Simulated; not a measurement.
# B3LYP/6-31G(d) (Cartesian functions) run of C4H9Br (SMILES CCCCBr)

Aim: the vertical singlet–triplet gap of C4H9Br at B3LYP/6-31G* (Cartesian functions), from 2 runs. 

Program for the calculation: unnamed code.

42 further runs of the same task are left out: 42 set aside as unsound or not needed. Runs told in other sessions of the task aren't counted.

**1. The system as given**

C4H9Br: 14 atoms, total charge 0, spin state singlet. As SMILES, `CCCCBr`. The shape is that of a PBE0-D4/def2-TZVP optimisation. This is one conformer, not always the lowest.

Bond lengths: C1–C2 1.518 Å, C2–C3 1.519 Å, C3–C4 1.509 Å, C4–Br5 1.953 Å, C1–H6 1.094 Å, C1–H7 1.093 Å, C1–H8 1.092 Å, C2–H9 1.094 Å, C2–H10 1.096 Å, C3–H11 1.095 Å, C3–H12 1.099 Å, C4–H13 1.089 Å, C4–H14 1.088 Å. Some angles: C1–C2–C3 112.5°, C2–C3–C4 114.6°, C3–C4–Br5 112.5°, C1–C2–H9 109.9°, C1–C2–H10 109.8°, C3–C2–H9 109.1°, C3–C2–H10 109.1°, C2–C1–H6 111.4°, C2–C1–H7 111.1°, C2–C1–H8 111.4°.

**2. The energy at B3LYP/6-31G(d) (Cartesian functions)**

in.yaml

```yaml
crystal:
  periodic: [false, false, false]
  atoms:
    - {symbol: C, position_ang: [-1.516500, 0.760050, 0.991960]}
    - {symbol: C, position_ang: [-0.650650, 0.363290, -0.190420]}
    - {symbol: C, position_ang: [0.578470, -0.424140, 0.228600]}
    - {symbol: C, position_ang: [1.459110, -0.870240, -0.912380]}
    - {symbol: Br, position_ang: [2.304120, 0.629030, -1.836590]}
    - {symbol: H, position_ang: [-1.867060, -0.118230, 1.541580]}
    - {symbol: H, position_ang: [-0.959630, 1.387090, 1.693700]}
    - {symbol: H, position_ang: [-2.395290, 1.322980, 0.670930]}
    - {symbol: H, position_ang: [-0.334750, 1.256960, -0.736500]}
    - {symbol: H, position_ang: [-1.237300, -0.236170, -0.896350]}
    - {symbol: H, position_ang: [1.172270, 0.156930, 0.941720]}
    - {symbol: H, position_ang: [0.263390, -1.333560, 0.758370]}
    - {symbol: H, position_ang: [0.898830, -1.401790, -1.680720]}
    - {symbol: H, position_ang: [2.285010, -1.492170, -0.573910]}
basis:
  gaussian:
    orbitals: "6-31G*"
hamiltonian:
  xc: {name: B3LYP}
accuracy: high
output: {orbitals: {seedname: orbitals}}
```

Command:

```
$ dft run in.yaml --threads 1 --pin off --max-ram 3480MiB --events-out events.jsonl --progress --plain --runs-dir runs
```

The program printed:

```text
Warning: RAYON_NUM_THREADS=1 ignored (pool sized by the plan → 1); use --threads N
Functional definition: B3LYP
  name "B3LYP"
  parameter a0 = 0.2
  parameter ax = 0.72
  parameter ac = 0.81
  exchange = (1 - a0 - ax)*slater_x + ax*b88_x + a0*exact_x
  correlation = (1 - ac)*vwn_rpa_c + ac*lyp_c
2590 factors; integrals over basis functions are off by at most 5.6e-9 eV
mean field evaluation 1: about -74327.0796 eV, gradient 5.4e1 eV
mean field evaluation 2: about -74323.2405 eV, gradient 6.6e1 eV
mean field evaluation 4: about -74334.1943 eV, gradient 3.0e0 eV
mean field evaluation 8: about -74334.4064 eV, gradient 2.1e-1 eV
mean field evaluation 16: about -74334.4065 eV, gradient 5.2e-5 eV
mean field -74334.40648657 eV, -2731.7390527110 hartree, gradient 4.0e-8 eV, S^2 0.000000; 0 other end points of the search recorded, 0 dependent functions left out
reference -74334.40652588 eV, -2731.7390541555 hartree; 34, 34 occupied and 79, 79 virtual orbitals, 2590 factors
Total energy: -74334.40652588 eV, -2731.7390541555 hartree
```

Run time: 8.1 s. Hardware: 1 thread of Intel Xeon 6975P-C (Granite Rapids), shared host; peak memory 0.51 GiB.

**3. The triplet**

job.yaml

```yaml
crystal:
  periodic: [false, false, false]
  atoms:
    - symbol: C
      position_ang: [-1.516500, 0.760050, 0.991960]
    - symbol: C
      position_ang: [-0.650650, 0.363290, -0.190420]
    - symbol: C
      position_ang: [0.578470, -0.424140, 0.228600]
    - symbol: C
      position_ang: [1.459110, -0.870240, -0.912380]
    - symbol: Br
      position_ang: [2.304120, 0.629030, -1.836590]
    - symbol: H
      position_ang: [-1.867060, -0.118230, 1.541580]
    - symbol: H
      position_ang: [-0.959630, 1.387090, 1.693700]
    - symbol: H
      position_ang: [-2.395290, 1.322980, 0.670930]
    - symbol: H
      position_ang: [-0.334750, 1.256960, -0.736500]
    - symbol: H
      position_ang: [-1.237300, -0.236170, -0.896350]
    - symbol: H
      position_ang: [1.172270, 0.156930, 0.941720]
    - symbol: H
      position_ang: [0.263390, -1.333560, 0.758370]
    - symbol: H
      position_ang: [0.898830, -1.401790, -1.680720]
    - symbol: H
      position_ang: [2.285010, -1.492170, -0.573910]
basis:
  gaussian:
    orbitals: "6-31G*"
magnetization:
  spin_polarized: true
  initial_magnetization: 2
hamiltonian:
  xc: {name: B3LYP}
accuracy: high
output: {orbitals: {seedname: orbitals}}
```

Command:

```
$ dft run job.yaml --threads 1 --pin off --max-ram 3480MiB --events-out events.jsonl --progress --plain --runs-dir runs
```

The program printed, cut to the lines that bear on the results:

```text
Warning: RAYON_NUM_THREADS=1 ignored (pool sized by the plan → 1); use --threads N
[... 7 set-up lines as earlier in the session ...]
2590 factors; integrals over basis functions are off by at most 5.6e-9 eV
mean field evaluation 1: about -74318.7983 eV, gradient 4.4e1 eV
mean field evaluation 2: about -74299.2584 eV, gradient 7.0e1 eV
mean field evaluation 4: about -74328.2836 eV, gradient 4.0e0 eV
mean field evaluation 8: about -74328.5663 eV, gradient 4.1e-1 eV
mean field evaluation 16: about -74328.5690 eV, gradient 3.0e-2 eV
mean field evaluation 32: about -74328.5703 eV, gradient 3.9e-4 eV
mean field evaluation 64: about -74328.4936 eV, gradient 2.8e-1 eV
mean field -74328.57029899 eV, -2731.5245767736 hartree, gradient 5.5e-8 eV, S^2 2.003392; 5 other end points of the search recorded, 0 dependent functions left out
reference -74328.57033908 eV, -2731.5245782468 hartree; 35, 33 occupied and 78, 80 virtual orbitals, 2590 factors
Total energy: -74328.57033908 eV, -2731.5245782468 hartree
```

Run time: 43 s. Hardware: 1 thread of Intel Xeon 6975P-C (Granite Rapids), shared host; peak memory 0.78 GiB.

**4. What came out**

At B3LYP/6-31G* (Cartesian functions):

| quantity | value |
| --- | --- |
| singlet: total energy | -2731.73905 Eh |
| singlet: HOMO energy | -7.38 eV |
| singlet: LUMO energy | 0.16 eV |
| singlet: HOMO–LUMO gap | 7.54 eV |
| triplet: total energy | -2731.52458 Eh |
| triplet: HOMO energy (highest over α and β) | -1.88 eV |
| triplet: ⟨S²⟩ | 2.003 |
| vertical energy of the triplet above the singlet | 5.836 eV |

What this shows: At this shape the triplet lies 5.84 eV (563 kJ/mol) above the singlet.
